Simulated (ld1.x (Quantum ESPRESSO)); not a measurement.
# Pseudopotential generation for sulfur: TM, PBE

Aim: build the potential from the settings below, then test how well it stands in for the atom: other configurations, scattering, ghost states and the plane-wave cutoff that it needs.

Program: ld1.x (Quantum ESPRESSO) 7.5. Reference atom: PBE, scalar-relativistic, spherical and spin-unpolarised. All values are calculated.

### Step 1. Starting point

Typed settings, in words:

```
element                 : sulfur (S, Z = 16)
type                    : norm-conserving Troullier–Martins (Kleinman–Bylander form)
frozen core             : [Ne]
valence charge          : 6
reference configuration : 3s2 3p4
partial waves           : 3s (bound): rc 1.10 bohr; 3p (bound): rc 1.80 bohr; 3d channel at -0.15 Ry: rc 1.60 bohr
local potential         : all-electron potential smoothed inside 0.85 bohr (lloc = -1)
core correction         : a·sin(br)/r model core, default radius (core density twice the valence density)
```

### Step 2. The generation run

S.in reads:

```
 &input
   title='S', zed=16., rel=1, dft='PBE', iswitch=3,
   config='[Ne] 3s2 3p4 3d-2',
   nld=3, rlderiv=1.95, eminld=-3.0, emaxld=5.0, deld=0.02
 /
 &inputp
   pseudotype=2, tm=.true., lloc=-1, rcloc=0.85,
   nlcc=.true.,
   file_pseudopw='S.UPF', file_wfcaegen='ae.wfc', file_wfcncgen='nc.wfc', file_beta='beta', file_chi='chi'
 /
3
3S  1  0   2.00   0.00  1.10  1.10  0.0
3P  2  1   4.00   0.00  1.80  1.80  0.0
3D  3  2  -2.00  -0.15  1.60  1.60  0.0
 &test
   configts(1)='3s2 3p4'
 /
```

Command:

```sh
$ ld1.x < S.in > S.out
```

Output in S.out (without the banner and most projector matrices):

```text
     Program LD1 v.7.5
     --------------------------- All-electron run ----------------------------

     S
     scalar relativistic calculation

     atomic number is 16.00
     dft =PBE   lsd =0 sic =0 latt =0  beta=0.20 tr2=1.0E-14
     Exchange-correlation= PBE
                           (   1   4   3   4   0   0   0)
     mesh =1151 r(mesh) =  99.72449 a.u. xmin = -7.00 dx = 0.01250
     1 Ry =  13.60569312 eV, c = 137.03599908

     n l     nl                  e(Ry)          e(Ha)          e(eV)
     1 0     1S 1( 2.00)      -176.8331       -88.4165     -2405.9365
     2 0     2S 1( 2.00)       -15.5603        -7.7802      -211.7088
     2 1     2P 1( 6.00)       -11.5030        -5.7515      -156.5061
     3 0     3S 1( 2.00)        -1.2683        -0.6342       -17.2564
     3 1     3P 1( 4.00)        -0.5151        -0.2576        -7.0088

     final scf error:  9.0E-15 reached in  24 iterations

     Etot =    -798.093271 Ry,    -399.046635 Ha,  -10858.612127 eV

     Ekin =     801.127733 Ry,     400.563866 Ha,   10899.898083 eV
     Encl =   -1902.852675 Ry,    -951.426338 Ha,  -25889.629557 eV
     Eh   =     354.564312 Ry,     177.282156 Ha,    4824.093224 eV
     Exc  =     -50.932641 Ry,     -25.466320 Ha,    -692.973877 eV

     normalization and overlap integrals

     s(1S/1S) =  1.000000  <r> =   0.0969  <r2> =    0.0126  r(max) =   0.0633
     s(2S/2S) =  1.000000  <r> =   0.4790  <r2> =    0.2731  r(max) =   0.3877
     s(2P/2P) =  1.000000  <r> =   0.4425  <r2> =    0.2449  r(max) =   0.3254
     s(3S/3S) =  1.000000  <r> =   1.6944  <r2> =    3.3424  r(max) =   1.4048
     s(3P/3P) =  1.000000  <r> =   2.0716  <r2> =    5.1763  r(max) =   1.6119

     ------------------------ End of All-electron run ------------------------

     --------------------- Generating NC pseudopotential ---------------------

      Generating local potential from pseudized AE potential:
      Matching radius rcloc =   0.8500

      Local pseudo, rcloc= 0.841 Estimated cut-off energy=    34.17 Ry

      Computing core charge for nlcc:

       r > 0.87 : true rho core
       r < 0.87 : rho core = a sin(br)/r    a=   5.88  b=   3.09

      Integrated core pseudo-charge :   2.14

      Wfc   3S  rcut= 1.108  Using Troullier-Martins method

      Wfc   3P  rcut= 1.781  Using Troullier-Martins method

      Wfc   3D  rcut= 1.612  Using Troullier-Martins method

     ------------------- End of pseudopotential generation -------------------

     [... the all-electron block is printed once more ...]


     Computing logarithmic derivative in   1.95655
     Computing logarithmic derivative in   1.95655
     Computing the partial wave expansion
     R is outside the sphere for l=    0 j= 0.00
     R is outside the sphere for l=    1 j= 0.00
     R is outside the sphere for l=    2 j= 0.00

     ---------------------- Testing the pseudopotential ----------------------

     S
     scalar relativistic calculation

     atomic number is 16.00   valence charge is  6.00
     dft =PBE   lsd =0 sic =0 latt =0  beta=0.20 tr2=1.0E-14
     mesh =1151 r(mesh) =  99.72449 xmin = -7.00 dx = 0.01250

     n l     nl             e AE (Ry)        e PS (Ry)    De AE-PS (Ry)
     1 0     3S   1( 2.00)       -1.26832       -1.26832       -0.00000
     2 1     3P   1( 4.00)       -0.51514       -0.51514        0.00000

     eps = 8.2E-15  iter =  4

     Etot =    -798.093271 Ry,    -399.046635 Ha,  -10858.612127 eV
     Etotps =   -23.294099 Ry,     -11.647049 Ha,    -316.932357 eV

     Ekin =       7.234951 Ry,       3.617475 Ha,      98.436518 eV
     Encl =     -44.455435 Ry,     -22.227717 Ha,    -604.847004 eV
     Ehrt =      16.779924 Ry,       8.389962 Ha,     228.302498 eV
     Ecxc =      -7.579078 Ry,      -3.789539 Ha,    -103.118609 eV
     (Ecc =      -3.030040 Ry,      -1.515020 Ha,     -41.225800 eV)
     Epseu=       4.725539 Ry,       2.362770 Ha,      64.294240 eV

     ---------------------- End of pseudopotential test ----------------------
```

Wall time 2.5 s (1 thread of Intel Xeon Platinum 8259CL at 2.50GHz, shared host). This counts the later configuration tests of the new file too.

Partial waves on a coarse radial grid (AE all-electron, PS pseudo):

```
r (bohr)    3s AE   3s PS
   0.090   0.1403  0.0543
   0.180  -0.1837  0.1066
   0.270  -0.3788  0.1548
   0.360  -0.3956  0.1984
   0.450  -0.2911  0.2383
   0.540  -0.1245  0.2784
   0.630   0.0620  0.3246
   0.720   0.2426  0.3837
   0.810   0.4033  0.4602
   0.900   0.5381  0.5521
   0.990   0.6457  0.6469
   1.080   0.7274  0.7274
   1.170   0.7849  0.7849
   1.260   0.8210  0.8210
   1.350   0.8389  0.8389
   1.440   0.8416  0.8416
   1.530   0.8320  0.8320
   1.620   0.8128  0.8128
   1.710   0.7864  0.7864
   1.800   0.7548  0.7548
   1.890   0.7194  0.7194
   1.980   0.6818  0.6818
   2.070   0.6430  0.6430
   2.160   0.6038  0.6038
   2.250   0.5649  0.5649
   2.340   0.5269  0.5269
```

### Step 3. Configuration tests

S.test.in reads:

```
 &input
   title='S', zed=16., rel=1, dft='PBE', iswitch=2,
   config='[Ne] 3s2 3p4 3d-2'
 /
 &test
   file_pseudo='S.UPF', nconf=8,
   configts(1)='3s2 3p4',
   configts(2)='3s2 3p3',
   configts(3)='3s2 3p2',
   configts(4)='3s2 3p1',
   configts(5)='3s0 3p6',
   configts(6)='3s2 3p3.5',
   configts(7)='3s1 3p5',
   configts(8)='3s2 3p0'
 /
```

Command:

```sh
$ ld1.x < S.test.in > S.test.out
```

S.test.out, the pseudopotential blocks, each with the warnings that came before it:

```text
     ---------------------- Testing the pseudopotential ----------------------

     S
     scalar relativistic calculation

     atomic number is 16.00   valence charge is  6.00
     dft =PBE   lsd =0 sic =0 latt =0  beta=0.20 tr2=1.0E-14
     mesh =1151 r(mesh) =  99.72449 xmin = -7.00 dx = 0.01250

     n l     nl             e AE (Ry)        e PS (Ry)    De AE-PS (Ry)
     1 0     3S   1( 2.00)       -1.26832       -1.26832       -0.00000
     2 1     3P   1( 4.00)       -0.51514       -0.51514        0.00000

     eps = 3.1E-17  iter =  6

     Etot =    -798.093271 Ry,    -399.046635 Ha,  -10858.612127 eV
     Etotps =   -23.294098 Ry,     -11.647049 Ha,    -316.932343 eV

     Ekin =       7.234951 Ry,       3.617476 Ha,      98.436528 eV
     Encl =     -44.455435 Ry,     -22.227717 Ha,    -604.847000 eV
     Ehrt =      16.779924 Ry,       8.389962 Ha,     228.302493 eV
     Ecxc =      -7.579078 Ry,      -3.789539 Ha,    -103.118608 eV
     (Ecc =      -3.030040 Ry,      -1.515020 Ha,     -41.225800 eV)
     Epseu=       4.725540 Ry,       2.362770 Ha,      64.294244 eV

     ---------------------- End of pseudopotential test ----------------------

     ---------------------- Testing the pseudopotential ----------------------

     S
     [...]
     n l     nl             e AE (Ry)        e PS (Ry)    De AE-PS (Ry)
     1 0     3S   1( 2.00)       -2.03078       -2.02716       -0.00361
     2 1     3P   1( 3.00)       -1.23448       -1.23187       -0.00260

     eps = 4.3E-15  iter =  9

     Etot =    -797.228268 Ry,    -398.614134 Ha,  -10846.843170 eV
     Etotps =   -22.430004 Ry,     -11.215002 Ha,    -305.175749 eV
     dEtot_ae =       0.865002 Ry
     dEtot_ps =       0.864094 Ry,   Delta E=       0.000909 Ry

     [...]
     ---------------------- End of pseudopotential test ----------------------

     ---------------------- Testing the pseudopotential ----------------------

     S
     [...]
     n l     nl             e AE (Ry)        e PS (Ry)    De AE-PS (Ry)
     1 0     3S   1( 2.00)       -2.89551       -2.88193       -0.01358  !
     2 1     3P   1( 2.00)       -2.05644       -2.04475       -0.01168  !

     eps = 8.8E-15  iter = 15

     Etot =    -795.590456 Ry,    -397.795228 Ha,  -10824.559602 eV
     Etotps =   -20.798444 Ry,     -10.399222 Ha,    -282.977241 eV
     dEtot_ae =       2.502814 Ry
     dEtot_ps =       2.495654 Ry,   Delta E=       0.007161 Ry

     [...]
     ---------------------- End of pseudopotential test ----------------------

     ---------------------- Testing the pseudopotential ----------------------

     S
     [...]
     n l     nl             e AE (Ry)        e PS (Ry)    De AE-PS (Ry)
     1 0     3S   1( 2.00)       -3.83970       -3.80335       -0.03635  !
     2 1     3P   1( 1.00)       -2.96012       -2.92537       -0.03475  !

     eps = 1.8E-15  iter = 18

     Etot =    -793.088429 Ry,    -396.544214 Ha,  -10790.517782 eV
     Etotps =   -18.317893 Ry,      -9.158947 Ha,    -249.227636 eV
     dEtot_ae =       5.004842 Ry
     dEtot_ps =       4.976204 Ry,   Delta E=       0.028638 Ry

     [...]
     ---------------------- End of pseudopotential test ----------------------

     ---------------------- Testing the pseudopotential ----------------------

     S
     [...]
     n l     nl             e AE (Ry)        e PS (Ry)    De AE-PS (Ry)
     1 0     3S   1( 0.00)       -1.36416       -1.36471        0.00055
     2 1     3P   1( 6.00)       -0.59357       -0.59302       -0.00056

     eps = 2.6E-15  iter = 14

     Etot =    -796.568914 Ry,    -398.284457 Ha,  -10837.872201 eV
     Etotps =   -21.769488 Ry,     -10.884744 Ha,    -296.188979 eV
     dEtot_ae =       1.524356 Ry
     dEtot_ps =       1.524609 Ry,   Delta E=      -0.000253 Ry

     [...]
     ---------------------- End of pseudopotential test ----------------------

     ---------------------- Testing the pseudopotential ----------------------

     S
     [...]
     n l     nl             e AE (Ry)        e PS (Ry)    De AE-PS (Ry)
     1 0     3S   1( 2.00)       -1.63479       -1.63351       -0.00127
     2 1     3P   1( 3.50)       -0.86020       -0.85940       -0.00080

     eps = 1.4E-15  iter =  9

     Etot =    -797.750777 Ry,    -398.875388 Ha,  -10853.952260 eV
     Etotps =   -22.951749 Ry,     -11.475874 Ha,    -312.274452 eV
     dEtot_ae =       0.342494 Ry
     dEtot_ps =       0.342349 Ry,   Delta E=       0.000145 Ry

     [...]
     ---------------------- End of pseudopotential test ----------------------

     ---------------------- Testing the pseudopotential ----------------------

     S
     [...]
     n l     nl             e AE (Ry)        e PS (Ry)    De AE-PS (Ry)
     1 0     3S   1( 1.00)       -1.31802       -1.31731       -0.00070
     2 1     3P   1( 5.00)       -0.55568       -0.55507       -0.00061

     eps = 6.3E-16  iter = 12

     Etot =    -797.335435 Ry,    -398.667718 Ha,  -10848.301247 eV
     Etotps =   -22.536368 Ry,     -11.268184 Ha,    -306.622905 eV
     dEtot_ae =       0.757836 Ry
     dEtot_ps =       0.757730 Ry,   Delta E=       0.000106 Ry

     [...]
     ---------------------- End of pseudopotential test ----------------------

     Warning: n=1, l=0 expected 0 nodes, found 1
     ---------------------- Testing the pseudopotential ----------------------

     S
     [...]
     n l     nl             e AE (Ry)        e PS (Ry)    De AE-PS (Ry)
     1 0     3S   1( 2.00)       -4.84547       -4.76268       -0.08279  !
     2 1     3P   1( 0.00)       -3.92855       -3.84447       -0.08409  !

     eps = 1.2E-15  iter = 24

     Etot =    -789.648916 Ry,    -394.824458 Ha,  -10743.720824 eV
     Etotps =   -14.934733 Ry,      -7.467367 Ha,    -203.197395 eV
     dEtot_ae =       8.444355 Ry
     dEtot_ps =       8.359364 Ry,   Delta E=       0.084991 Ry

     [...]
     ---------------------- End of pseudopotential test ----------------------
```

Energies count from the reference configuration 3s2 3p4; the error is all-electron less pseudo. A star marks tests that logged a warning.

```csv
valence configuration,charge,ΔE all-electron (eV),error AE − PS (meV)
3s2 3p3,+1,11.769,+12
3s2 3p2,+2,34.053,+97
3s2 3p1,+3,68.094,+390
3s0 3p6,0,20.740,-3.4
3s2 3p3.5,+0.5,4.660,+2.0
3s1 3p5,0,10.311,+1.4
3s2 3p0 *,+4,114.891,+1156
```

### Step 4. Does it scatter like the atom?

Taken from the files of the generation run. The phase is arctan(r·u′/u) with u = r·R, unwrapped, with energies in Ry. A pole is an energy at which the radial function vanishes at the test radius. The pseudo phase is shifted by a multiple of π to meet the all-electron one at the reference energy. Levels narrower than the energy grid can be missing from the poles. The last column is the largest difference on the grid between −1 and +1 Ry.

| channel | radius (bohr) | reference (Ry) | poles AE | poles PS | window around the reference with phases within 0.05 rad (Ry) | largest difference near zero (rad) |
| --- | --- | --- | --- | --- | --- | --- |
| s | 1.96 | -1.27 | 0.66 | -0.64, 0.88 | below -0.7 | 3.117 |
| p | 1.96 | -0.52 | 1.83 | 1.74 | below 3.7 | 0.005 |
| d | 1.96 | -0.15 | 3.10 | 3.14 | the whole range | 0.002 |

Phases (rad) along the scan:

```csv
E (Ry),s AE,s PS,p AE,p PS
-3.00,1.036,1.028,1.184,1.182
-2.52,0.850,0.837,1.120,1.118
-2.04,0.424,0.406,1.018,1.016
-1.56,-0.426,-0.433,0.831,0.828
-1.08,-1.054,-1.056,0.426,0.424
-0.60,-1.320,-3.046,-0.354,-0.354
-0.12,-1.453,-4.560,-0.984,-0.985
0.36,-1.534,-4.649,-1.272,-1.275
0.84,-1.591,-4.708,-1.418,-1.423
1.32,-1.636,-4.753,-1.506,-1.513
1.80,-1.675,-4.790,-1.567,-1.577
2.28,-1.712,-4.824,-1.615,-1.630
2.76,-1.751,-4.857,-1.657,-1.678
3.24,-1.794,-4.891,-1.696,-1.728
3.72,-1.846,-4.930,-1.737,-1.786
4.20,-1.913,-4.976,-1.782,-1.865
4.68,-2.009,-5.035,-1.837,-1.991
```

### Step 5. Cutoff and ghost test in a Bessel basis

This step uses the generator's waves and projectors in a separate script. Basis: spherical Bessel functions vanishing at 20 bohr, q² up to the cutoff; potential fixed at the reference.

All-electron valence levels (Ry): 3s -1.2683, 3p -0.5151. The lowest levels of each channel (Ry) by cutoff; the last column sums, over occupied levels, occupation times the distance from the level at 400 Ry. A positive value at high cutoff is not a bound level.

```
cutoff (Ry)     s #1     p #1    d #1    f #1  Σ f·Δε (mRy)
          8  -1.1446  -0.4966  0.0706  0.1174         321.6
         12  -1.2006  -0.5132  0.0705  0.1174         143.1
         21  -1.2525  -0.5143  0.0703  0.1174          35.1
         30  -1.2585  -0.5150  0.0703  0.1174          20.3
         45  -1.2598  -0.5151  0.0702  0.1174          17.1
         55  -1.2632  -0.5151  0.0702  0.1174          10.2
         60  -1.2644  -0.5151  0.0702  0.1174           8.0
         80  -1.2652  -0.5151  0.0702  0.1174           6.1
        100  -1.2664  -0.5151  0.0702  0.1174           3.9
        140  -1.2679  -0.5151  0.0702  0.1174           0.8
        180  -1.2681  -0.5151  0.0702  0.1174           0.5
        400  -1.2683  -0.5151  0.0702  0.1174           0.0
```

The sum stays within 10 mRy from 60 Ry and within 1 mRy from 140 Ry. The sum leaves out empty levels, which can need more. Ghost test: no level below the all-electron spectrum of its channel (s, p, d, f tested).

### Step 6. Results

```
                                                quantity                                                                     value
               cutoffs for 10 and 1 mRy, occupied levels                                                          60 Ry and 140 Ry
                                            bound ghosts  none below the valence levels; a pole at negative energy in s is suspect
                            largest test error (AE − PS)                       +1156 meV, for 3s2 3p0 (this test logged a warning)
largest phase difference near zero energy, channels read                                                                 3.117 rad
```

What this shows: The worst unpolarised test, 3s2 3p0, is off by 1156 meV on 114.9 eV; by total energies transferability rates as poor. That test lies far up in energy; among those under 40 eV, nearer to bonding, the largest error is 97 meV. The potential is of middling hardness: the looser tolerance needs 60 Ry. The slowest occupied level is 3s: taken alone it needs 120 Ry to come within 1 mRy, against 21 Ry for 3p. The ghost test, which looks below the valence levels, finds nothing, but the pseudo curve has an extra pole at negative energy (s at -0.64 Ry): a spurious bound state among the atom's levels is likely, and the file can't be cleared. Of the channels read, s scatters worst near zero energy, by up to 3.12 rad. A step near π is an extra or missing state, not a misfit of shape. The pseudo curves have a pole with no partner nearby in the atom's: s at -0.64 Ry.
